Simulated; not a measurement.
# TaWC2: what a guessed cell relaxes into, part 2 of 3

Aim: relax a trial structure of TaWC2 and see where it ends.

DFT PBE, scalar-relativistic, plane waves, PAW. The steps go on from the part before.

## 3. Rough relaxation on the coarse mesh

Contents of input.yaml:

```yaml
crystal:
  lattice:
    - [3.69710297, 0.0, 0.0]
    - [-1.84855148, 3.20178509, 0.0]
    - [0.0, 0.0, 6.06937825]
  atoms:
    - { symbol: Ta, position: [0.0, 0.0, 0.0] }
    - { symbol: W, position: [0.0, 0.0, 0.5] }
    - { symbol: C, position: [0.0, 0.0, 0.25537654] }
    - { symbol: C, position: [0.0, 0.0, 0.74462346] }
basis:
  ecutwfc: 420
kpoints:
  mp_grid: { grid: [6, 6, 4] }
hamiltonian:
  xc: pbe
scf:
  occupations: { method: gaussian, width: 0.1 }
  lower_state_search: "off"
output:
  forces: true
  stress: true
  eigenvalues: true
relax:
  adjacent_minimum: "off"
  f_tol: 0.04
  max_steps: 70
  cell: { stress_tol: 0.4 }
```

Started as:

```bash
$ dft run input.yaml --threads 1 --pin off --max-ram 2560MiB --backend cpu --events-out ev --progress --plain --runs-dir out
```

Standard output:

```text
Warning: RAYON_NUM_THREADS=1 ignored (pool sized by the plan → 1); use --threads N
Engine: dft, aarch64-unknown-linux-gnu
Pseudopotentials: kind: paw
Pseudopotential: Ta, paw, valence charge 13, recommended cutoff 420 eV (normal), Ta.paw
Pseudopotential: W, paw, valence charge 14, recommended cutoff 420 eV (normal), W.paw
Pseudopotential: C, paw, valence charge 4, recommended cutoff 420 eV (normal), C.paw
Functional definition: PBE
  parameter kappa = 0.804
  parameter beta = 0.06672455060314922
  exchange = pbe_x(kappa = kappa, mu = beta*pi^2/3)
  correlation = pbe_c(beta = beta)
Crystal: 4 atoms, lattice volume = 71.845 Å³
Basis set: ecut = 420 eV, 1389 PW (Γ), exchange–correlation on 50×50×90 points (8 copies of the dense FFT grid, shifted against one another)
Bands: 22, of which v1, the nominal top of the filled ones, is band 18 counted from 1 (17 counted from 0)
Symmetry: 24 space group operations
Space group: P6/mmm (ITA 191), of the structure as read, at distance tolerance 4.2e-5 Å
k-points: 21 of 144
Non-local potential: Ta, projectors of the file, l = 0: 3, l = 1: 2, l = 2: 2, l = 3: 1
Non-local potential: W, projectors of the file, l = 0: 3, l = 1: 2, l = 2: 2, l = 3: 1
Non-local potential: C, projectors of the file, l = 0: 2, l = 1: 2, l = 2: 1
PAW form: soft (Blöchl's): semilocal exchange-correlation on the pseudo side does not see the compensation charge
PAW one-centre angular grid: Ta, 590 points (default); XC on 64 Gauss nodes
PAW one-centre angular grid: W, 590 points (default); XC on 64 Gauss nodes
PAW one-centre angular grid: C, 110 points (default); XC on 64 Gauss nodes
Initial density: superposition of atomic densities (neutral atoms: chi_scale 0, normalization atom), corrected by the library's trained network
Initial wavefunctions: pseudopotential atomic-orbital guess
Functional: x = pbe(κ = 0.804, μ = 0.2195149727645171), c = pbe(β = 0.06672455060314922)
SCF iter   1: F=—  HF=-20792.091371 eV  |F-HF|=—  |Δ(HF+E_count)|=         —  Δρ=7.01e-2  dr2=4.00e0  ethr=1.77e-3  ⟨swp⟩=5.5  Hψ=2068  notcnv=0
preconditioner: auto → Kerker (q_TF=auto, 2.420 Å⁻¹)  [metal: Δε(μ)=0.014 eV  Ē_g=7.116 eV  σ=0.100 eV  W_gap=0.08  n_scr=22 (ndim 8)  ℏωp=19.1 eV  f_vac=0.002  D(μ)=5.00/eV (n_scr^D=42)]
SCF iter   2: F=—  HF=-20791.379190 eV  |F-HF|=—  |Δ(HF+E_count)|=   7.12e-1  Δρ=2.73e-2  dr2=5.17e-1  ethr=1.77e-3  ⟨swp⟩=2.3  Hψ=930  notcnv=0  defer=2
SCF iter   3: F=—  HF=-20791.284834 eV  |F-HF|=—  |Δ(HF+E_count)|=   9.44e-2  Δρ=4.27e-3  dr2=1.29e-2  ethr=1.48e-3  ⟨swp⟩=2.0  Hψ=751  notcnv=0  defer=2
SCF iter   4: F=—  HF=-20791.288136 eV  |F-HF|=—  |Δ(HF+E_count)|=   3.30e-3  Δρ=1.26e-3  dr2=8.65e-4  ethr=3.70e-5  ⟨swp⟩=1.1  Hψ=636  notcnv=0  defer=2
SCF iter   5: F=—  HF=-20791.288576 eV  |F-HF|=—  |Δ(HF+E_count)|=   4.40e-4  Δρ=2.33e-4  dr2=4.02e-5  ethr=2.47e-6  ⟨swp⟩=2.1  Hψ=640  notcnv=0  defer=2
SCF iter   6: F=—  HF=-20791.288588 eV  |F-HF|=—  |Δ(HF+E_count)|=   1.22e-5  Δρ=5.71e-5  dr2=3.26e-6  ethr=1.15e-7  ⟨swp⟩=2.1  Hψ=681  notcnv=0  defer=2
SCF iter   7: F=—  HF=-20791.288589 eV  |F-HF|=—  |Δ(HF+E_count)|=   2.88e-7  Δρ=1.22e-5  dr2=1.30e-7  ethr=9.32e-9  ⟨swp⟩=2.0  Hψ=613  notcnv=0  defer=2
SCF iter   8: F=-20791.288589 eV  HF=-20791.288589 eV  |F-HF|=1.38e-9  |Δ(HF+E_count)|=   2.32e-8  Δρ=2.97e-6  dr2=1.09e-8  ethr=2.86e-10  ⟨swp⟩=5.6  Hψ=1778  notcnv=0
SCF 1 converged in 8 iterations: F = -20791.288589 eV  dr2 = 1.09e-8
relax step   1: F+E_penalty+E_count = -20791.28858871 eV  Δ(F+E_penalty+E_count) = +0.000e0 eV  max|allowed force component| = 4.330e0 eV/Å  Δτ_max = 0.0000 Å  P = +97.087 GPa  Ω = 71.845 Å³  (8 SCF iters, dr2 threshold 1.00e-7 eV, accepted)
Crystal: 4 atoms, lattice volume = 74.815 Å³
Basis set: ecut = 420 eV, 1485 PW (Γ), exchange–correlation on 50×50×90 points (8 copies of the dense FFT grid, shifted against one another)
Initial density: handed on by an earlier stage of this run
Initial wavefunctions: those handed on with the density
iter 1 solved again at ethr=2.67e-3 eV; its pass at ethr=3.10e-3 eV (dr2=9.35e-1 eV) is discarded
SCF iter   1: F=—  HF=-20797.488816 eV  |F-HF|=—  |Δ(HF+E_count)|=         —  Δρ=3.08e-2  dr2=9.41e-1  ethr=2.67e-3  ⟨swp⟩=1.0  Hψ=2868  notcnv=0
preconditioner: auto → Kerker (q_TF=auto, 2.404 Å⁻¹)  [metal: Δε(μ)=0.016 eV  Ē_g=5.925 eV  σ=0.100 eV  W_gap=0.09  n_scr=22 (ndim 8)  ℏωp=18.7 eV  f_vac=0.000  D(μ)=5.65/eV (n_scr^D=66)]
SCF iter   2: F=—  HF=-20797.327101 eV  |F-HF|=—  |Δ(HF+E_count)|=   1.62e-1  Δρ=1.24e-2  dr2=1.51e-1  ethr=2.67e-3  ⟨swp⟩=2.1  Hψ=614  notcnv=0
SCF iter   3: F=—  HF=-20797.286369 eV  |F-HF|=—  |Δ(HF+E_count)|=   4.07e-2  Δρ=1.67e-3  dr2=2.79e-3  ethr=4.32e-4  ⟨swp⟩=2.0  Hψ=739  notcnv=0
SCF iter   4: F=—  HF=-20797.285958 eV  |F-HF|=—  |Δ(HF+E_count)|=   4.10e-4  Δρ=5.48e-4  dr2=2.39e-4  ethr=7.97e-6  ⟨swp⟩=2.3  Hψ=793  notcnv=0
SCF iter   5: F=—  HF=-20797.285925 eV  |F-HF|=—  |Δ(HF+E_count)|=   3.38e-5  Δρ=1.73e-4  dr2=4.93e-5  ethr=6.82e-7  ⟨swp⟩=2.0  Hψ=613  notcnv=0
SCF iter   6: F=—  HF=-20797.285931 eV  |F-HF|=—  |Δ(HF+E_count)|=   6.26e-6  Δρ=5.50e-5  dr2=3.47e-6  ethr=1.41e-7  ⟨swp⟩=2.4  Hψ=664  notcnv=0
SCF iter   7: F=-20797.285933 eV  HF=-20797.285933 eV  |F-HF|=3.09e-8  |Δ(HF+E_count)|=   2.04e-6  Δρ=1.40e-5  dr2=2.67e-7  ethr=1.14e-9  ⟨swp⟩=7.0  Hψ=2113  notcnv=0
SCF 2 converged in 7 iterations: F = -20797.285933 eV  dr2 = 2.67e-7
relax step   2: F+E_penalty+E_count = -20797.28593281 eV  Δ(F+E_penalty+E_count) = -5.997e0 eV  max|allowed force component| = 2.041e0 eV/Å  Δτ_max = 0.0091 Å  P = +64.988 GPa  Ω = 74.815 Å³  energy of the carried Pulay correction = -4.066e-3 eV  (7 SCF iters, dr2 threshold 4.00e-7 eV, accepted)
Crystal: 4 atoms, lattice volume = 77.358 Å³
Basis set: ecut = 420 eV, 1511 PW (Γ), exchange–correlation on 50×50×90 points (8 copies of the dense FFT grid, shifted against one another)
iter 1 solved again at ethr=2.13e-3 eV; its pass at ethr=3.10e-3 eV (dr2=7.47e-1 eV) is discarded
SCF iter   1: F=—  HF=-20801.654060 eV  |F-HF|=—  |Δ(HF+E_count)|=         —  Δρ=2.66e-2  dr2=7.52e-1  ethr=2.13e-3  ⟨swp⟩=1.0  Hψ=2913  notcnv=0
preconditioner: auto → Kerker (q_TF=auto, 2.390 Å⁻¹)  [metal: Δε(μ)=0.029 eV  Ē_g=5.524 eV  σ=0.100 eV  W_gap=0.16  n_scr=22 (ndim 8)  ℏωp=18.4 eV  f_vac=0.000  D(μ)=5.48/eV (n_scr^D=66)]
SCF iter   2: F=—  HF=-20801.560926 eV  |F-HF|=—  |Δ(HF+E_count)|=   9.31e-2  Δρ=1.06e-2  dr2=9.92e-2  ethr=2.13e-3  ⟨swp⟩=1.3  Hψ=475  notcnv=0
SCF iter   3: F=—  HF=-20801.541772 eV  |F-HF|=—  |Δ(HF+E_count)|=   1.92e-2  Δρ=2.02e-3  dr2=2.40e-3  ethr=2.83e-4  ⟨swp⟩=1.8  Hψ=558  notcnv=0
SCF iter   4: F=—  HF=-20801.541481 eV  |F-HF|=—  |Δ(HF+E_count)|=   2.91e-4  Δρ=7.40e-4  dr2=6.09e-4  ethr=6.86e-6  ⟨swp⟩=2.1  Hψ=748  notcnv=0
SCF iter   5: F=—  HF=-20801.541421 eV  |F-HF|=—  |Δ(HF+E_count)|=   6.04e-5  Δρ=2.23e-4  dr2=7.13e-5  ethr=1.74e-6  ⟨swp⟩=2.1  Hψ=555  notcnv=0
SCF iter   6: F=—  HF=-20801.541381 eV  |F-HF|=—  |Δ(HF+E_count)|=   3.95e-5  Δρ=5.62e-5  dr2=4.53e-6  ethr=2.04e-7  ⟨swp⟩=2.0  Hψ=557  notcnv=0
SCF iter   7: F=-20801.541383 eV  HF=-20801.541383 eV  |F-HF|=1.40e-8  |Δ(HF+E_count)|=   2.11e-6  Δρ=1.71e-5  dr2=2.56e-7  ethr=1.14e-9  ⟨swp⟩=4.0  Hψ=1896  notcnv=0
SCF 3 converged in 7 iterations: F = -20801.541383 eV  dr2 = 2.56e-7
relax step   3: F+E_penalty+E_count = -20801.54138335 eV  Δ(F+E_penalty+E_count) = -4.255e0 eV  max|allowed force component| = 1.319e0 eV/Å  Δτ_max = 0.0068 Å  P = +45.025 GPa  Ω = 77.358 Å³  energy of the carried Pulay correction = -7.419e-3 eV  (7 SCF iters, dr2 threshold 4.00e-7 eV, accepted)
[... from here on, the SCF cycles and remarks between the steps are left out ...]
relax step   4: F+E_penalty+E_count = -20804.65372456 eV  Δ(F+E_penalty+E_count) = -3.112e0 eV  max|allowed force component| = 2.625e-1 eV/Å  Δτ_max = 0.0084 Å  P = +26.633 GPa  Ω = 79.455 Å³  energy of the carried Pulay correction = -1.010e-2 eV  (7 SCF iters, dr2 threshold 4.00e-7 eV, accepted)
relax step   5: F+E_penalty+E_count = -20806.69968217 eV  Δ(F+E_penalty+E_count) = -2.046e0 eV  max|allowed force component| = 3.847e-1 eV/Å  Δτ_max = 0.0025 Å  P = +10.194 GPa  Ω = 80.002 Å³  energy of the carried Pulay correction = -1.079e-2 eV  (8 SCF iters, dr2 threshold 4.00e-7 eV, accepted)
relax step   6: F+E_penalty+E_count = -20808.30124828 eV  Δ(F+E_penalty+E_count) = -1.602e0 eV  max|allowed force component| = 3.097e-1 eV/Å  Δτ_max = 0.0053 Å  P = +1.128 GPa  Ω = 74.855 Å³  energy of the carried Pulay correction = -4.120e-3 eV  (7 SCF iters, dr2 threshold 4.00e-7 eV, accepted)
relax step   7: F+E_penalty+E_count = -20809.40459816 eV  Δ(F+E_penalty+E_count) = -1.103e0 eV  max|allowed force component| = 4.406e-1 eV/Å  Δτ_max = 0.0056 Å  P = -0.707 GPa  Ω = 68.640 Å³  energy of the carried Pulay correction = +4.582e-3 eV  (8 SCF iters, dr2 threshold 4.00e-7 eV, accepted)
relax step   8: F+E_penalty+E_count = -20810.27362267 eV  Δ(F+E_penalty+E_count) = -8.690e-1 eV  max|allowed force component| = 4.744e-1 eV/Å  Δτ_max = 0.0115 Å  P = -0.437 GPa  Ω = 62.751 Å³  energy of the carried Pulay correction = +1.357e-2 eV  (8 SCF iters, dr2 threshold 4.00e-7 eV, accepted)
relax step   9: F+E_penalty+E_count = -20810.61258462 eV  Δ(F+E_penalty+E_count) = -3.390e-1 eV  max|allowed force component| = 3.360e-1 eV/Å  Δτ_max = 0.0175 Å  P = +5.109 GPa  Ω = 56.937 Å³  energy of the carried Pulay correction = +2.325e-2 eV  (8 SCF iters, dr2 threshold 4.00e-7 eV, accepted)
relax step  10: F+E_penalty+E_count = -20810.62343930 eV  Δ(F+E_penalty+E_count) = -1.085e-2 eV  max|allowed force component| = 1.521e-1 eV/Å  Δτ_max = 0.0087 Å  P = -2.696 GPa  Ω = 58.807 Å³  energy of the carried Pulay correction = +2.004e-2 eV  (9 SCF iters, dr2 threshold 4.00e-7 eV, accepted)
relax step  11: F+E_penalty+E_count = -20810.62364905 eV  Δ(F+E_penalty+E_count) = -2.097e-4 eV  max|allowed force component| = 3.095e-1 eV/Å  Δτ_max = 0.0100 Å  P = -0.674 GPa  Ω = 59.005 Å³  energy of the carried Pulay correction = +1.971e-2 eV  (8 SCF iters, dr2 threshold 4.00e-7 eV, accepted)
relax step  12: F+E_penalty+E_count = -20810.63422704 eV  Δ(F+E_penalty+E_count) = -1.058e-2 eV  max|allowed force component| = 1.613e-2 eV/Å  Δτ_max = 0.0075 Å  P = +0.197 GPa  Ω = 58.201 Å³  energy of the carried Pulay correction = +2.107e-2 eV  (7 SCF iters, dr2 threshold 4.00e-7 eV, accepted)
relax step  13: F+E_penalty+E_count = -20810.84301626 eV  Δ(F+E_penalty+E_count) = -2.088e-1 eV  max|allowed force component| = 1.304e-2 eV/Å  Δτ_max = 0.0000 Å  P = +3.653 GPa  Ω = 58.201 Å³  stress off target by 9.95e0 GPa  SCF on the basis re-selected at this cell (its energy is not comparable with the rows above)  (8 SCF iters)
relax step  14: F+E_penalty+E_count = -20810.86426417 eV  Δ(F+E_penalty+E_count) = -2.125e-2 eV  max|allowed force component| = 3.997e-2 eV/Å  Δτ_max = 0.0029 Å  P = +0.406 GPa  Ω = 58.894 Å³  energy of the carried Pulay correction = -9.902e-4 eV  (7 SCF iters, dr2 threshold 4.00e-7 eV, accepted)
relax step  15: F+E_penalty+E_count = -20810.86464289 eV  Δ(F+E_penalty+E_count) = -3.787e-4 eV  max|allowed force component| = 5.611e-2 eV/Å  Δτ_max = 0.0007 Å  P = -0.096 GPa  Ω = 58.970 Å³  energy of the carried Pulay correction = -1.113e-3 eV  (6 SCF iters, dr2 threshold 4.00e-7 eV, accepted)
relax step  16: F+E_penalty+E_count = -20810.86483404 eV  Δ(F+E_penalty+E_count) = -1.912e-4 eV  max|allowed force component| = 1.281e-2 eV/Å  Δτ_max = 0.0014 Å  P = -0.014 GPa  Ω = 58.931 Å³  energy of the carried Pulay correction = -1.063e-3 eV  (6 SCF iters, dr2 threshold 1.97e-7 eV, accepted)
iter 1 solved again at ethr=1.67e-8 eV; its pass at ethr=3.10e-3 eV (dr2=5.86e-6 eV) is discarded
SCF iter   1: F=—  HF=-20810.865964 eV  |F-HF|=—  |Δ(HF+E_count)|=         —  Δρ=1.74e-4  dr2=9.67e-7  ethr=1.67e-8  ⟨swp⟩=3.3  Hψ=3512  notcnv=0
preconditioner: auto → none  [metal: Δε(μ)=0.010 eV  Ē_g=5.367 eV  σ=0.100 eV  W_gap=0.06  n_scr=6 (ndim 8)  ℏωp=21.1 eV  f_vac=0.000  D(μ)=6.75/eV (n_scr^D=84)]
SCF iter   2: F=—  HF=-20810.866025 eV  |F-HF|=—  |Δ(HF+E_count)|=   6.18e-5  Δρ=8.66e-5  dr2=1.74e-7  ethr=2.76e-9  ⟨swp⟩=2.1  Hψ=614  notcnv=0
SCF iter   3: F=—  HF=-20810.866042 eV  |F-HF|=—  |Δ(HF+E_count)|=   1.66e-5  Δρ=1.36e-5  dr2=6.44e-8  ethr=4.98e-10  ⟨swp⟩=2.2  Hψ=641  notcnv=0
iter 4 did not close the SCF: its close was put off for the readings that it lacked (scf_convergence_deferred on its scf_iter line)
SCF iter   4: F=-20810.866042 eV  HF=-20810.866042 eV  |F-HF|=1.48e-9  |Δ(HF+E_count)|=   2.98e-7  Δρ=1.79e-6  dr2=2.25e-9  ethr=1.84e-10  ⟨swp⟩=1.1  Hψ=465  notcnv=0
iter 5 did not close the SCF: its close was put off for the readings that it lacked (scf_convergence_deferred on its scf_iter line)
SCF iter   5: F=-20810.866042 eV  HF=-20810.866042 eV  |F-HF|=1.46e-11  |Δ(HF+E_count)|=   3.16e-9  Δρ=5.71e-7  dr2=2.45e-10  ethr=6.43e-12  ⟨swp⟩=1.6  Hψ=513  notcnv=0
SCF iter   6: F=-20810.866042 eV  HF=-20810.866042 eV  |F-HF|=6.55e-11  |Δ(HF+E_count)|=  1.71e-10  Δρ=1.41e-7  dr2=7.56e-11  ethr=1.00e-12  ⟨swp⟩=2.3  Hψ=1350  notcnv=0
SCF 17 converged in 6 iterations: F = -20810.866042 eV  dr2 = 7.56e-11
relax step  17: F+E_penalty+E_count = -20810.86604237 eV  Δ(F+E_penalty+E_count) = -1.208e-3 eV  max|allowed force component| = 1.336e-2 eV/Å  Δτ_max = 0.0000 Å  P = +0.010 GPa  Ω = 58.931 Å³  stress off target by 7.39e-2 GPa  SCF on the basis re-selected at this cell (its energy is not comparable with the rows above)  (6 SCF iters)
basis re-selected at this cell: Δ(F+E_penalty+E_count) = -1.208e-3 eV, ΔP = +0.024 GPa vs the last step (what re-selecting the basis moved, of the pressure what is left beyond the Pulay correction that the steps carried, after the strain that the cell walked since its last selection, with what the two solves' SCF thresholds leave and, on support functions, any second-order correction that the steps lacked; it is no measure of the basis error at this ecutwfc). This SCF's stress stands 7.39e-2 GPa from its target on what of the cell is left free (relax.cell.stress_tol is 4.00e-1 GPa) and its largest allowed force component is 1.34e-2 eV/Å (relax.f_tol is 4.00e-2 eV/Å): within both
SCF converged after 6 iterations
Free energy (F): -20810.866042 eV
Harris-Foulkes:  -20810.866042 eV  (|F-HF|=6.55e-11)
Internal energy: -20810.832295 eV  (E = F + TS)
E sigma→0 (E₀):  -20810.849169 eV
Entropy (-TS):   -0.033748 eV (-8.437 meV/atom)
Fermi energy:    13.082045 eV
--- Per-component energies (eV) ---
  E_band       = -328.906570
  E_kinetic    = 973.389889
  E_local      = -1904.966684  (includes V_loc(G=0)·N_el)
  E_nonlocal   = 73.566813
  E_hartree    = 664.904082
  E_xc         = -574.605383
  E_vxc        = -552.622834  (∫ρ·V_xc dr)
  E_paw        = -17155.192464  (= ΣΔE_a)
  E_vpaw       = -248.082104  (= ΣTr[D̂ρ^β])
  E_aug_tail   = 0.000097  (compensation charges beyond the density's cutoff)
  E_ewald      = -2887.928645
  E_smearing   = -0.033748  (= −TS)
  E_closure    = -0.000000  (closes the sum)
  Σ components = -20810.866042   (vs F -20810.866042, Δ=0.00e0)
--- Forces (eV/Å), atoms counted from 1 ---
  atom   1  Ta     0.00000000     0.00000000     0.00000000
  atom   2  W      0.00000000    -0.00000000     0.00000000
  atom   3  C      0.00000000     0.00000000    -0.01335529
  atom   4  C      0.00000000     0.00000000     0.01335529
  max |Σ_I F_I| component: 1.23e-32 eV/Å
--- Stress (GPa, compression-positive) ---
       -0.021330      -0.000000       0.000000
       -0.000000      -0.021330       0.000000
        0.000000       0.000000       0.073878
  P = ⅓ Tr σ = 0.0104 GPa (0.104 kbar)
--- Band table (eV; the first three rows and the last of 21) ---
  k-point 0: bands = ["-60.4577", "-54.3708", "-24.8142", "-24.3153", "-24.3153", "-20.9661", "-20.3932", "-20.3932", "1.1054", "2.8768", "6.4129", "7.7681", "8.7985", "11.6246", "13.0883", "13.0883", "13.8470", "13.8470", "13.9804", "13.9804", "16.0049", "16.0049"]
  k-point 1: bands = ["-60.4577", "-54.3708", "-24.8142", "-24.3153", "-24.3153", "-20.9662", "-20.3932", "-20.3932", "1.2777", "2.4951", "6.8884", "7.7389", "8.9490", "10.9967", "13.0885", "13.0885", "13.9561", "13.9561", "13.9802", "13.9802", "15.4294", "15.4294"]
  k-point 2: bands = ["-60.4577", "-54.3709", "-24.8142", "-24.3153", "-24.3153", "-20.9662", "-20.3932", "-20.3932", "1.6444", "1.9543", "7.4412", "7.6190", "9.4377", "10.0327", "13.0886", "13.0886", "13.9799", "13.9799", "14.1158", "14.1158", "15.0215", "15.0215"]
  k-point 20: bands = ["-60.3825", "-54.2583", "-24.8980", "-24.8980", "-24.6769", "-21.1896", "-21.1896", "-20.7689", "4.3578", "4.8399", "9.7467", "9.7467", "10.0696", "10.0696", "11.1219", "11.6138", "12.4027", "12.4027", "12.7544", "12.7544", "15.7484", "15.7484"]
--- Relaxed structure (15 steps of the walk, 15 accepted, 2 SCFs on fresh bases) ---
  F+E_penalty+E_count = -20810.86604237 eV   max|allowed force component| = 1.336e-2 eV/Å   (the final SCF, on the basis selected at the relaxed cell)
  cell:  # Å, volume = 58.9314 Å³
    - [2.8654378022698745, -2.2373751465013818e-9, 0.0]
    - [-1.4327188991973137, 2.48154193084865, 0.0]
    - [0.0, 0.0, 8.287703844984026]
  atoms:
    - { symbol: Ta, position: [7.57419592667414e-37, 7.856735665100189e-37, -1.0718088026418566e-19] }
    - { symbol: W, position: [-4.0115189053483314e-38, 2.0804440212985823e-37, 0.5] }
    - { symbol: C, position: [-3.4047737935461107e-37, -7.31826779691092e-37, 0.25768782173398924] }
    - { symbol: C, position: [-3.768270242593197e-37, -2.618911889487854e-37, 0.7423121782660108] }
```

It took 71 s on 1 thread of Arm Neoverse N1, shared host; peak memory 0.36 GiB.

Step by step:

```
step  E - E(step 1) (eV/cell)  largest force component (eV/Å)  pressure (GPa)  volume (Å³)
   1                   0.0000                          4.3296           97.09        71.85
   2                  -5.9973                          2.0405           64.99        74.81
   3                 -10.2528                          1.3193           45.02        77.36
   4                 -13.3651                          0.2625           26.63        79.45
   5                 -15.4111                          0.3847           10.19        80.00
   6                 -17.0127                          0.3097            1.13        74.85
   7                 -18.1160                          0.4406           -0.71        68.64
   8                 -18.9850                          0.4744           -0.44        62.75
   9                 -19.3240                          0.3360            5.11        56.94
  10                 -19.3348                          0.1521           -2.70        58.81
  11                 -19.3351                          0.3095           -0.67        59.01
  12                 -19.3456                          0.0161            0.20        58.20
  13                 -19.5544                          0.0130            3.65        58.20
  14                 -19.5757                          0.0400            0.41        58.89
  15                 -19.5761                          0.0561           -0.10        58.97
  16                 -19.5762                          0.0128           -0.01        58.93
  17                 -19.5775                          0.0134            0.01        58.93
```

Step 1 is the start. Steps 13, 17 each repeat the geometry before them on a plane-wave basis chosen anew, so the energy can jump there without any move.

|  | before | after | change |
| --- | --- | --- | --- |
| a (Å) | 3.697 | 2.865 | -22.5 % |
| b (Å) | 3.697 | 2.865 | -22.5 % |
| c (Å) | 6.069 | 8.288 | +36.5 % |
| volume (Å³/atom) | 17.96 | 14.73 | -18.0 % |
| shortest distance (Å) | 1.485 | 2.008 | +35.3 % |
| space group (0.01 Å) | P6/mmm | P6/mmm | same |

Forces and stress were held to the start's 24 operations: a distortion of lower symmetry was not tested.

(Continued in part 3 of 3.)
